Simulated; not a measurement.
# LiNbP2: a trial structure relaxed

Where does this trial cell of LiNbP2 go when cell and atoms are let free?

Program: an electronic-structure code. Level of theory: DFT PBE, scalar-relativistic, plane waves, PAW. These are calculated values, not measurements.

### Step 1. Starting point

The structure is hexagonal, space group P6_3/mmc (No. 194). The conventional cell has a = 3.424 Å, b = 3.424 Å, c = 12.246 Å, α = 90.00°, β = 90.00°, γ = 120.00°. Li (site symmetry -3m) is surrounded by 6 P at 2.50 Å. Nb (site symmetry -6m2) is surrounded by 6 P at 2.50 Å. P (site symmetry 3m) has 3 Li at 2.50 Å and 3 Nb at 2.50 Å as nearest neighbours.

Coordinates:

```xyz
8
Lattice="3.4235 0.0000 0.0000 -1.7118 2.9649 0.0000 0.0000 0.0000 12.2458" Properties=species:S:1:pos:R:3 pbc="T T T"
Li    0.0000    0.0000    0.0000
Li    0.0000    0.0000    6.1229
Nb    0.0000    0.0000    3.0615
Nb    0.0000    0.0000    9.1844
P     0.0000    1.9766   10.7151
P     1.7118    0.9883    1.5307
P     1.7118    0.9883    4.5922
P     0.0000    1.9766    7.6536
```

The cell is invented: close-packed anion layers stacked ABBA|A, with sites between them filled layer by layer (P6_3/mmc, No. 194). The dimensions are guesses.

### Step 2. Probe: one point on a coarse mesh

Input file input.yaml:

```yaml
crystal:
  lattice:
    - [3.42353983, 0.0, 0.0]
    - [-1.71176992, 2.96487247, 0.0]
    - [0.0, 0.0, 12.24581561]
  atoms:
    - { symbol: Li, position: [0.0, 0.0, 0.0] }
    - { symbol: Li, position: [0.0, 0.0, 0.5] }
    - { symbol: Nb, position: [0.0, 0.0, 0.25] }
    - { symbol: Nb, position: [0.0, 0.0, 0.75] }
    - { symbol: P, position: [0.33333333, 0.66666667, 0.875] }
    - { symbol: P, position: [0.66666667, 0.33333333, 0.125] }
    - { symbol: P, position: [0.66666667, 0.33333333, 0.375] }
    - { symbol: P, position: [0.33333333, 0.66666667, 0.625] }
basis:
  ecutwfc: 420
kpoints:
  mp_grid: { grid: [6, 6, 2] }
hamiltonian:
  xc: pbe
scf:
  occupations: { method: gaussian, width: 0.1 }
  lower_state_search: "off"
output:
  forces: true
  stress: true
  eigenvalues: true
```

Run with:

```console
$ dft run input.yaml --threads 1 --pin off --max-ram 2048MiB --backend cpu --events-out ev --progress --plain --runs-dir out
```

Log (excerpt; [...] marks lines left out):

```text
[...]
SCF converged after 7 iterations
Free energy (F): -12541.255862 eV
[...]
E sigma→0 (E₀):  -12541.242572 eV
Entropy (-TS):   -0.026581 eV (-3.323 meV/atom)
Fermi energy:    9.958694 eV
[...]
--- Forces (eV/Å), atoms counted from 1 ---
  atom   1  Li     0.00000000     0.00000000     0.00000000
  atom   2  Li     0.00000000     0.00000000     0.00000000
  atom   3  Nb     0.00000000     0.00000000     0.00000000
  atom   4  Nb    -0.00000000    -0.00000000     0.00000000
  atom   5  P     -0.00000000    -0.00000000     0.20810404
  atom   6  P      0.00000000     0.00000000    -0.20810404
  atom   7  P      0.00000000     0.00000000     0.20810404
  atom   8  P     -0.00000000    -0.00000000    -0.20810404
[...]
--- Stress (GPa, compression-positive) ---
        5.619982       0.000000       0.000000
       -0.000000       5.619982       0.000000
        0.000000       0.000000       4.243692
  P = ⅓ Tr σ = 5.1612 GPa (51.612 kbar)
--- Band table (eV; the first three rows and the last of 14) ---
[...]
```

Wall time 3.4 s (1 thread of Intel Xeon Platinum 8488C (Sapphire Rapids), shared host); peak memory 0.45 GiB.

The probe gives pressure 5.2 GPa, largest force 0.21 eV/Å, gap on this mesh none (metal). A guess like this is first relaxed loosely on the coarse mesh.

### Step 3. A loose first relaxation

Changes to input.yaml since step 2:

```diff
@@ -27 +27,6 @@
   eigenvalues: true
+relax:
+  adjacent_minimum: "off"
+  f_tol: 0.04
+  max_steps: 70
+  cell: { stress_tol: 0.4 }
```

Run with:

```console
$ dft run input.yaml --threads 1 --pin off --max-ram 2048MiB --backend cpu --events-out ev --progress --plain --runs-dir out
```

Log:

```text
Warning: RAYON_NUM_THREADS=1 ignored (pool sized by the plan → 1); use --threads N
Engine: dft, x86_64-unknown-linux-gnu
Pseudopotentials: kind: paw
Pseudopotential: Li, paw, valence charge 3, recommended cutoff 420 eV (normal), Li.paw
Pseudopotential: Nb, paw, valence charge 13, recommended cutoff 420 eV (normal), Nb.paw
Pseudopotential: P, paw, valence charge 5, recommended cutoff 420 eV (normal), P.paw
Functional definition: PBE
  parameter kappa = 0.804
  parameter beta = 0.06672455060314922
  exchange = pbe_x(kappa = kappa, mu = beta*pi^2/3)
  correlation = pbe_c(beta = beta)
Crystal: 8 atoms, lattice volume = 124.299 Å³
Basis set: ecut = 420 eV, 2441 PW (Γ), exchange–correlation on 48×48×180 points (8 copies of the dense FFT grid, shifted against one another)
Bands: 34, of which v1, the nominal top of the filled ones, is band 26 counted from 1 (25 counted from 0)
Symmetry: 24 space group operations
Space group: P63/mmc (ITA 194), of the structure as read, at distance tolerance 5.0e-5 Å
k-points: 14 of 72
Non-local potential: Li, projectors of the file, l = 0: 3, l = 1: 2, l = 2: 1
Non-local potential: Nb, projectors of the file, l = 0: 3, l = 1: 2, l = 2: 2, l = 3: 1
Non-local potential: P, projectors of the file, l = 0: 2, l = 1: 2, l = 2: 2
PAW form: soft (Blöchl's): semilocal exchange-correlation on the pseudo side does not see the compensation charge
PAW one-centre angular grid: Li, 110 points (default); XC on 64 Gauss nodes
PAW one-centre angular grid: Nb, 590 points (default); XC on 64 Gauss nodes
PAW one-centre angular grid: P, 110 points (default); XC on 64 Gauss nodes
Initial density: superposition of atomic densities (neutral atoms: chi_scale 0, normalization atom), corrected by the library's trained network
Initial wavefunctions: pseudopotential atomic-orbital guess
Functional: x = pbe(κ = 0.804, μ = 0.2195149727645171), c = pbe(β = 0.06672455060314922)
SCF iter   1: F=—  HF=-12541.263485 eV  |F-HF|=—  |Δ(HF+E_count)|=         —  Δρ=6.82e-3  dr2=6.28e-2  ethr=1.77e-3  ⟨swp⟩=8.6  Hψ=2487  notcnv=0
preconditioner: auto → Kerker (q_TF=auto, 2.359 Å⁻¹)  [metal: Δε(μ)=0.038 eV  Ē_g=6.909 eV  σ=0.100 eV  W_gap=0.21  n_scr=38 (ndim 8)  ℏωp=18.8 eV  f_vac=0.000  D(μ)=5.41/eV (n_scr^D=52)]
SCF iter   2: F=—  HF=-12541.259268 eV  |F-HF|=—  |Δ(HF+E_count)|=   4.22e-3  Δρ=4.13e-3  dr2=2.61e-2  ethr=1.21e-4  ⟨swp⟩=1.0  Hψ=588  notcnv=0
SCF iter   3: F=—  HF=-12541.255927 eV  |F-HF|=—  |Δ(HF+E_count)|=   3.34e-3  Δρ=6.08e-4  dr2=9.15e-4  ethr=5.01e-5  ⟨swp⟩=2.2  Hψ=642  notcnv=0
SCF iter   4: F=—  HF=-12541.255856 eV  |F-HF|=—  |Δ(HF+E_count)|=   7.17e-5  Δρ=1.75e-4  dr2=6.68e-5  ethr=1.76e-6  ⟨swp⟩=2.0  Hψ=633  notcnv=0
SCF iter   5: F=—  HF=-12541.255862 eV  |F-HF|=—  |Δ(HF+E_count)|=   6.50e-6  Δρ=5.28e-5  dr2=3.52e-6  ethr=1.28e-7  ⟨swp⟩=2.0  Hψ=636  notcnv=0
SCF iter   6: F=—  HF=-12541.255862 eV  |F-HF|=—  |Δ(HF+E_count)|=   1.53e-7  Δρ=9.27e-6  dr2=1.63e-7  ethr=6.78e-9  ⟨swp⟩=2.1  Hψ=688  notcnv=0
SCF iter   7: F=-12541.255862 eV  HF=-12541.255862 eV  |F-HF|=1.38e-10  |Δ(HF+E_count)|=   1.06e-8  Δρ=2.45e-6  dr2=1.03e-8  ethr=1.92e-10  ⟨swp⟩=9.4  Hψ=2138  notcnv=0
SCF 1 converged in 7 iterations: F = -12541.255862 eV  dr2 = 1.03e-8
relax step   1: F+E_penalty+E_count = -12541.25586241 eV  Δ(F+E_penalty+E_count) = +0.000e0 eV  max|allowed force component| = 2.081e-1 eV/Å  Δτ_max = 0.0000 Å  P = +5.161 GPa  Ω = 124.299 Å³  (7 SCF iters, dr2 threshold 1.00e-7 eV, accepted)
Crystal: 8 atoms, lattice volume = 131.747 Å³
Basis set: ecut = 420 eV, 2555 PW (Γ), exchange–correlation on 48×48×180 points (8 copies of the dense FFT grid, shifted against one another)
Initial density: handed on by an earlier stage of this run
Initial wavefunctions: those handed on with the density
iter 1 solved again at ethr=4.89e-5 eV; its pass at ethr=3.10e-3 eV (dr2=2.54e-2 eV) is discarded
SCF iter   1: F=—  HF=-12541.344119 eV  |F-HF|=—  |Δ(HF+E_count)|=         —  Δρ=3.79e-3  dr2=2.54e-2  ethr=4.89e-5  ⟨swp⟩=1.4  Hψ=2988  notcnv=0
preconditioner: auto → Kerker (q_TF=auto, 2.337 Å⁻¹)  [metal: Δε(μ)=0.091 eV  Ē_g=6.651 eV  σ=0.100 eV  W_gap=0.42  n_scr=38 (ndim 8)  ℏωp=18.3 eV  f_vac=0.000  D(μ)=6.43/eV (n_scr^D=64)]
SCF iter   2: F=—  HF=-12541.341154 eV  |F-HF|=—  |Δ(HF+E_count)|=   2.97e-3  Δρ=2.16e-3  dr2=7.36e-3  ethr=4.89e-5  ⟨swp⟩=1.0  Hψ=476  notcnv=0
SCF iter   3: F=—  HF=-12541.340077 eV  |F-HF|=—  |Δ(HF+E_count)|=   1.08e-3  Δρ=3.54e-4  dr2=2.12e-4  ethr=1.41e-5  ⟨swp⟩=2.3  Hψ=657  notcnv=0
SCF iter   4: F=—  HF=-12541.340148 eV  |F-HF|=—  |Δ(HF+E_count)|=   7.10e-5  Δρ=8.52e-5  dr2=1.41e-5  ethr=4.07e-7  ⟨swp⟩=2.2  Hψ=683  notcnv=0
iter 5 did not close the SCF: its close was put off for the readings that it lacked (scf_convergence_deferred on its scf_iter line)
SCF iter   5: F=-12541.340156 eV  HF=-12541.340155 eV  |F-HF|=1.73e-7  |Δ(HF+E_count)|=   7.54e-6  Δρ=1.76e-5  dr2=4.24e-7  ethr=2.72e-8  ⟨swp⟩=2.0  Hψ=675  notcnv=0
SCF iter   6: F=-12541.340156 eV  HF=-12541.340156 eV  |F-HF|=6.00e-9  |Δ(HF+E_count)|=   2.18e-7  Δρ=3.75e-6  dr2=1.88e-8  ethr=8.15e-10  ⟨swp⟩=4.7  Hψ=2070  notcnv=0
SCF 2 converged in 6 iterations: F = -12541.340156 eV  dr2 = 1.88e-8
relax step   2: F+E_penalty+E_count = -12541.34015559 eV  Δ(F+E_penalty+E_count) = -8.429e-2 eV  max|allowed force component| = 2.244e-1 eV/Å  Δτ_max = 0.0060 Å  P = -1.230 GPa  Ω = 131.747 Å³  energy of the carried Pulay correction = -8.979e-4 eV  (6 SCF iters, dr2 threshold 8.00e-7 eV, accepted)
Crystal: 8 atoms, lattice volume = 131.241 Å³
Basis set: ecut = 420 eV, 2543 PW (Γ), exchange–correlation on 48×48×180 points (8 copies of the dense FFT grid, shifted against one another)
iter 1 solved again at ethr=3.10e-5 eV; its pass at ethr=3.10e-3 eV (dr2=1.61e-2 eV) is discarded
SCF iter   1: F=—  HF=-12541.361712 eV  |F-HF|=—  |Δ(HF+E_count)|=         —  Δρ=2.28e-3  dr2=1.85e-2  ethr=3.10e-5  ⟨swp⟩=1.9  Hψ=2871  notcnv=0
preconditioner: auto → Kerker (q_TF=auto, 2.338 Å⁻¹)  [metal: Δε(μ)=0.088 eV  Ē_g=6.679 eV  σ=0.100 eV  W_gap=0.43  n_scr=38 (ndim 8)  ℏωp=18.3 eV  f_vac=0.000  D(μ)=6.29/eV (n_scr^D=64)]
SCF iter   2: F=—  HF=-12541.359900 eV  |F-HF|=—  |Δ(HF+E_count)|=   1.81e-3  Δρ=1.30e-3  dr2=5.84e-3  ethr=3.10e-5  ⟨swp⟩=1.1  Hψ=477  notcnv=0
SCF iter   3: F=—  HF=-12541.359008 eV  |F-HF|=—  |Δ(HF+E_count)|=   8.92e-4  Δρ=1.88e-4  dr2=6.52e-5  ethr=1.12e-5  ⟨swp⟩=2.5  Hψ=659  notcnv=0
SCF iter   4: F=—  HF=-12541.359029 eV  |F-HF|=—  |Δ(HF+E_count)|=   2.07e-5  Δρ=4.68e-5  dr2=5.97e-6  ethr=1.25e-7  ⟨swp⟩=2.4  Hψ=746  notcnv=0
iter 5 did not close the SCF: its close was put off for the readings that it lacked (scf_convergence_deferred on its scf_iter line)
SCF iter   5: F=-12541.359029 eV  HF=-12541.359029 eV  |F-HF|=7.04e-8  |Δ(HF+E_count)|=   3.44e-7  Δρ=1.05e-5  dr2=1.95e-7  ethr=1.15e-8  ⟨swp⟩=2.1  Hψ=658  notcnv=0
SCF iter   6: F=-12541.359029 eV  HF=-12541.359029 eV  |F-HF|=2.90e-9  |Δ(HF+E_count)|=   1.66e-8  Δρ=2.73e-6  dr2=1.33e-8  ethr=3.75e-10  ⟨swp⟩=4.4  Hψ=2119  notcnv=0
SCF 3 converged in 6 iterations: F = -12541.359029 eV  dr2 = 1.33e-8
relax step   3: F+E_penalty+E_count = -12541.35902856 eV  Δ(F+E_penalty+E_count) = -1.887e-2 eV  max|allowed force component| = 4.334e-2 eV/Å  Δτ_max = 0.0166 Å  P = -0.010 GPa  Ω = 131.241 Å³  energy of the carried Pulay correction = -8.386e-4 eV  (6 SCF iters, dr2 threshold 8.00e-7 eV, accepted)
Crystal: 8 atoms, lattice volume = 131.611 Å³
iter 1 solved again at ethr=4.98e-6 eV; its pass at ethr=3.10e-3 eV (dr2=2.59e-3 eV) is discarded
SCF iter   1: F=—  HF=-12541.360380 eV  |F-HF|=—  |Δ(HF+E_count)|=         —  Δρ=8.06e-4  dr2=2.80e-3  ethr=4.98e-6  ⟨swp⟩=2.3  Hψ=2459  notcnv=0
preconditioner: auto → Kerker (q_TF=auto, 2.337 Å⁻¹)  [metal: Δε(μ)=0.079 eV  Ē_g=6.684 eV  σ=0.100 eV  W_gap=0.39  n_scr=38 (ndim 8)  ℏωp=18.3 eV  f_vac=0.000  D(μ)=6.18/eV (n_scr^D=64)]
SCF iter   2: F=—  HF=-12541.360124 eV  |F-HF|=—  |Δ(HF+E_count)|=   2.56e-4  Δρ=4.44e-4  dr2=8.02e-4  ethr=4.98e-6  ⟨swp⟩=1.0  Hψ=476  notcnv=0
SCF iter   3: F=—  HF=-12541.359993 eV  |F-HF|=—  |Δ(HF+E_count)|=   1.31e-4  Δρ=7.18e-5  dr2=2.09e-5  ethr=1.54e-6  ⟨swp⟩=2.1  Hψ=632  notcnv=0
SCF iter   4: F=—  HF=-12541.360004 eV  |F-HF|=—  |Δ(HF+E_count)|=   1.10e-5  Δρ=2.36e-5  dr2=1.32e-6  ethr=4.02e-8  ⟨swp⟩=2.1  Hψ=717  notcnv=0
SCF iter   5: F=—  HF=-12541.360003 eV  |F-HF|=—  |Δ(HF+E_count)|=   2.80e-7  Δρ=8.60e-6  dr2=1.75e-7  ethr=2.54e-9  ⟨swp⟩=2.0  Hψ=729  notcnv=0
SCF iter   6: F=-12541.360003 eV  HF=-12541.360003 eV  |F-HF|=5.97e-10  |Δ(HF+E_count)|=   2.73e-8  Δρ=1.65e-6  dr2=4.21e-9  ethr=2.26e-10  ⟨swp⟩=5.6  Hψ=1843  notcnv=0
SCF 4 converged in 6 iterations: F = -12541.360003 eV  dr2 = 4.21e-9
relax step   4: F+E_penalty+E_count = -12541.36000343 eV  Δ(F+E_penalty+E_count) = -9.749e-4 eV  max|allowed force component| = 6.471e-4 eV/Å  Δτ_max = 0.0073 Å  P = +0.049 GPa  Ω = 131.611 Å³  energy of the carried Pulay correction = -8.820e-4 eV  (6 SCF iters, dr2 threshold 1.17e-7 eV, accepted)
Initial wavefunctions: pseudopotential atomic-orbital guess (no wavefunctions were taken with the density)
iter 1 solved again at ethr=1.19e-7 eV; its pass at ethr=3.10e-3 eV (dr2=6.21e-5 eV) is discarded
SCF iter   1: F=—  HF=-12541.361077 eV  |F-HF|=—  |Δ(HF+E_count)|=         —  Δρ=9.22e-5  dr2=7.36e-7  ethr=1.19e-7  ⟨swp⟩=4.0  Hψ=3714  notcnv=0
preconditioner: auto → Kerker (q_TF=auto, 2.337 Å⁻¹)  [metal: Δε(μ)=0.076 eV  Ē_g=6.689 eV  σ=0.100 eV  W_gap=0.37  n_scr=38 (ndim 8)  ℏωp=18.3 eV  f_vac=0.000  D(μ)=6.12/eV (n_scr^D=64)]
SCF iter   2: F=—  HF=-12541.361136 eV  |F-HF|=—  |Δ(HF+E_count)|=   5.93e-5  Δρ=4.74e-5  dr2=1.93e-7  ethr=1.41e-9  ⟨swp⟩=2.0  Hψ=818  notcnv=0
iter 3 did not close the SCF: its close was put off for the readings that it lacked (scf_convergence_deferred on its scf_iter line)
SCF iter   3: F=-12541.361150 eV  HF=-12541.361150 eV  |F-HF|=6.97e-10  |Δ(HF+E_count)|=   1.40e-5  Δρ=1.65e-6  dr2=2.09e-9  ethr=3.70e-10  ⟨swp⟩=2.0  Hψ=840  notcnv=0
iter 4 did not close the SCF: its close was put off for the readings that it lacked (scf_convergence_deferred on its scf_iter line)
SCF iter   4: F=-12541.361150 eV  HF=-12541.361150 eV  |F-HF|=1.33e-10  |Δ(HF+E_count)|=   1.23e-9  Δρ=3.29e-7  dr2=2.70e-10  ethr=4.02e-12  ⟨swp⟩=2.0  Hψ=703  notcnv=0
iter 5 did not close the SCF: its close was put off for the readings that it lacked (scf_convergence_deferred on its scf_iter line)
SCF iter   5: F=-12541.361150 eV  HF=-12541.361150 eV  |F-HF|=2.55e-11  |Δ(HF+E_count)|=  3.46e-11  Δρ=1.31e-7  dr2=5.92e-11  ethr=1.00e-12  ⟨swp⟩=1.1  Hψ=477  notcnv=0
SCF iter   6: F=-12541.361150 eV  HF=-12541.361150 eV  |F-HF|=3.64e-12  |Δ(HF+E_count)|=  1.46e-11  Δρ=3.09e-8  dr2=2.88e-12  ethr=1.00e-12  ⟨swp⟩=3.8  Hψ=1519  notcnv=0
SCF 5 converged in 6 iterations: F = -12541.361150 eV  dr2 = 2.88e-12
relax step   5: F+E_penalty+E_count = -12541.36115027 eV  Δ(F+E_penalty+E_count) = -1.147e-3 eV  max|allowed force component| = 5.142e-4 eV/Å  Δτ_max = 0.0000 Å  P = +0.062 GPa  Ω = 131.611 Å³  stress off target by 6.48e-2 GPa  SCF on the basis re-selected at this cell (its energy is not comparable with the rows above)  (6 SCF iters)
basis re-selected at this cell: Δ(F+E_penalty+E_count) = -1.147e-3 eV, ΔP = +0.013 GPa vs the last step (what re-selecting the basis moved, of the pressure what is left beyond the Pulay correction that the steps carried, after the strain that the cell walked since its last selection, with what the two solves' SCF thresholds leave and, on support functions, any second-order correction that the steps lacked; it is no measure of the basis error at this ecutwfc). This SCF's stress stands 6.48e-2 GPa from its target on what of the cell is left free (relax.cell.stress_tol is 4.00e-1 GPa) and its largest allowed force component is 5.14e-4 eV/Å (relax.f_tol is 4.00e-2 eV/Å): within both
SCF converged after 6 iterations
Free energy (F): -12541.361150 eV
Harris-Foulkes:  -12541.361150 eV  (|F-HF|=3.64e-12)
Internal energy: -12541.330531 eV  (E = F + TS)
E sigma→0 (E₀):  -12541.345841 eV
Entropy (-TS):   -0.030619 eV (-3.827 meV/atom)
Fermi energy:    9.195278 eV
--- Per-component energies (eV) ---
  E_band       = -424.699461
  E_kinetic    = 1114.346107
  E_local      = -2923.617505  (includes V_loc(G=0)·N_el)
  E_nonlocal   = 307.159146
  E_hartree    = 1022.655617
  E_xc         = -619.676796
  E_vxc        = -698.230256  (∫ρ·V_xc dr)
  E_paw        = -8465.727144  (= ΣΔE_a)
  E_vpaw       = -269.668167  (= ΣTr[D̂ρ^β])
  E_aug_tail   = 0.000043  (compensation charges beyond the density's cutoff)
  E_ewald      = -2976.469999
  E_smearing   = -0.030619  (= −TS)
  E_closure    = -0.000000  (closes the sum)
  Σ components = -12541.361150   (vs F -12541.361150, Δ=0.00e0)
--- Forces (eV/Å), atoms counted from 1 ---
  atom   1  Li     0.00000000    -0.00000000     0.00000000
  atom   2  Li     0.00000000     0.00000000    -0.00000000
  atom   3  Nb     0.00000000     0.00000000     0.00000000
  atom   4  Nb     0.00000000    -0.00000000     0.00000000
  atom   5  P      0.00000000    -0.00000000     0.00051422
  atom   6  P      0.00000000     0.00000000    -0.00051422
  atom   7  P     -0.00000000     0.00000000     0.00051422
  atom   8  P      0.00000000    -0.00000000    -0.00051422
  max |Σ_I F_I| component: 1.20e-16 eV/Å
--- Stress (GPa, compression-positive) ---
        0.061332       0.000000       0.000000
        0.000000       0.061332       0.000000
        0.000000       0.000000       0.064820
  P = ⅓ Tr σ = 0.0625 GPa (0.625 kbar)
--- Band table (eV; the first three rows and the last of 14) ---
  k-point 0: bands = ["-45.5335", "-45.5335", "-35.8334", "-35.8334", "-21.6219", "-21.6217", "-21.5598", "-21.5598", "-21.5598", "-21.5598", "-2.3444", "-2.0263", "-0.9201", "-0.2454", "3.9334", "5.1781", "7.3022", "7.3022", "7.3300", "7.3300", "7.7329", "8.4716", "8.4716", "8.5027", "8.5027", "9.8002", "10.4120", "11.2452", "12.4533", "12.4533", "12.8159", "12.8159", "12.9471", "12.9471"]
  k-point 1: bands = ["-45.5335", "-45.5335", "-35.8334", "-35.8334", "-21.6218", "-21.6218", "-21.5598", "-21.5598", "-21.5598", "-21.5598", "-2.2118", "-2.2118", "-0.5701", "-0.5701", "4.4845", "4.4845", "7.3160", "7.3160", "7.3160", "7.3160", "8.4871", "8.4871", "8.4871", "8.4871", "8.6546", "8.6546", "11.0312", "11.0312", "12.5894", "12.5894", "12.5894", "12.5894", "13.0195", "13.0195"]
  k-point 2: bands = ["-45.5288", "-45.5288", "-35.8326", "-35.8326", "-21.6196", "-21.6196", "-21.6109", "-21.6107", "-21.5735", "-21.5735", "-1.9899", "-1.6675", "-0.7492", "-0.1207", "4.2579", "5.4628", "6.6458", "6.7118", "6.9929", "7.6308", "7.7036", "7.7049", "7.9531", "8.0907", "8.5808", "9.5082", "10.2499", "10.2751", "12.1073", "12.1573", "12.2550", "12.7360", "12.8060", "12.9213"]
  k-point 13: bands = ["-45.5124", "-45.5124", "-35.8300", "-35.8300", "-21.7404", "-21.7404", "-21.7059", "-21.7059", "-21.5720", "-21.5720", "-0.2131", "-0.2131", "0.2755", "0.2755", "5.0335", "5.0335", "5.5556", "5.5556", "5.9703", "5.9703", "6.4436", "6.4436", "7.2524", "7.2524", "8.2042", "8.2042", "10.0056", "10.0056", "10.9215", "10.9215", "12.1728", "12.1728", "13.7083", "13.7083"]
--- Relaxed structure (4 steps of the walk, 4 accepted, 1 SCFs on fresh bases) ---
  F+E_penalty+E_count = -12541.36115027 eV   max|allowed force component| = 5.142e-4 eV/Å   (the final SCF, on the basis selected at the relaxed cell)
  cell:  # Å, volume = 131.6112 Å³
    - [3.5019606221501767, 2.9528762921453823e-9, 0.0]
    - [-1.750980313632354, 3.0327868603583727, 0.0]
    - [0.0, 0.0, 12.39195105681091]
  atoms:
    - { symbol: Li, position: [-3.7271579685777313e-34, -1.8404843925175006e-34, -1.7707308471967174e-20] }
    - { symbol: Li, position: [-3.399000801358365e-34, -1.8404843928370117e-34, 0.49999999999999994] }
    - { symbol: Nb, position: [3.658207910840274e-33, 1.764699740978603e-33, 0.24999999999999997] }
    - { symbol: Nb, position: [-3.8024147357387495e-33, -1.9054426652493948e-33, 0.7499999999999999] }
    - { symbol: P, position: [0.3333333333333334, 0.6666666666666667, 0.8725589242777774] }
    - { symbol: P, position: [0.6666666666666666, 0.33333333333333337, 0.1274410757222226] }
    - { symbol: P, position: [0.6666666666666666, 0.33333333333333337, 0.3725589242777773] }
    - { symbol: P, position: [0.3333333333333334, 0.6666666666666667, 0.6274410757222226] }
```

Wall time 20 s (1 thread of Intel Xeon Platinum 8488C (Sapphire Rapids), shared host); peak memory 0.48 GiB.

Relaxation path:

| step | energy from step 1 (eV/cell) | largest force component (eV/Å) | pressure (GPa) | volume (Å³) |
| --- | --- | --- | --- | --- |
| 1 | 0.0000 | 0.2081 | 5.16 | 124.30 |
| 2 | -0.0843 | 0.2244 | -1.23 | 131.75 |
| 3 | -0.1032 | 0.0433 | -0.01 | 131.24 |
| 4 | -0.1041 | 0.0006 | 0.05 | 131.61 |
| 5 | -0.1053 | 0.0005 | 0.06 | 131.61 |

Step 1 is the start. Step 5 repeats the geometry before it on a plane-wave basis chosen anew for that cell, so its energy need not be comparable with the rows above.

|  | before | after | change |
| --- | --- | --- | --- |
| a (Å) | 3.424 | 3.502 | +2.3 % |
| b (Å) | 3.424 | 3.502 | +2.3 % |
| c (Å) | 12.246 | 12.392 | +1.2 % |
| volume (Å³/atom) | 15.54 | 16.45 | +5.9 % |
| shortest distance (Å) | 2.500 | 2.529 | +1.1 % |
| space group (0.01 Å) | P6_3/mmc | P6_3/mmc | same |

Forces and stress were held to the start's 24 operations: a distortion of lower symmetry was not tested.

(Continued in part 2 of 2.)
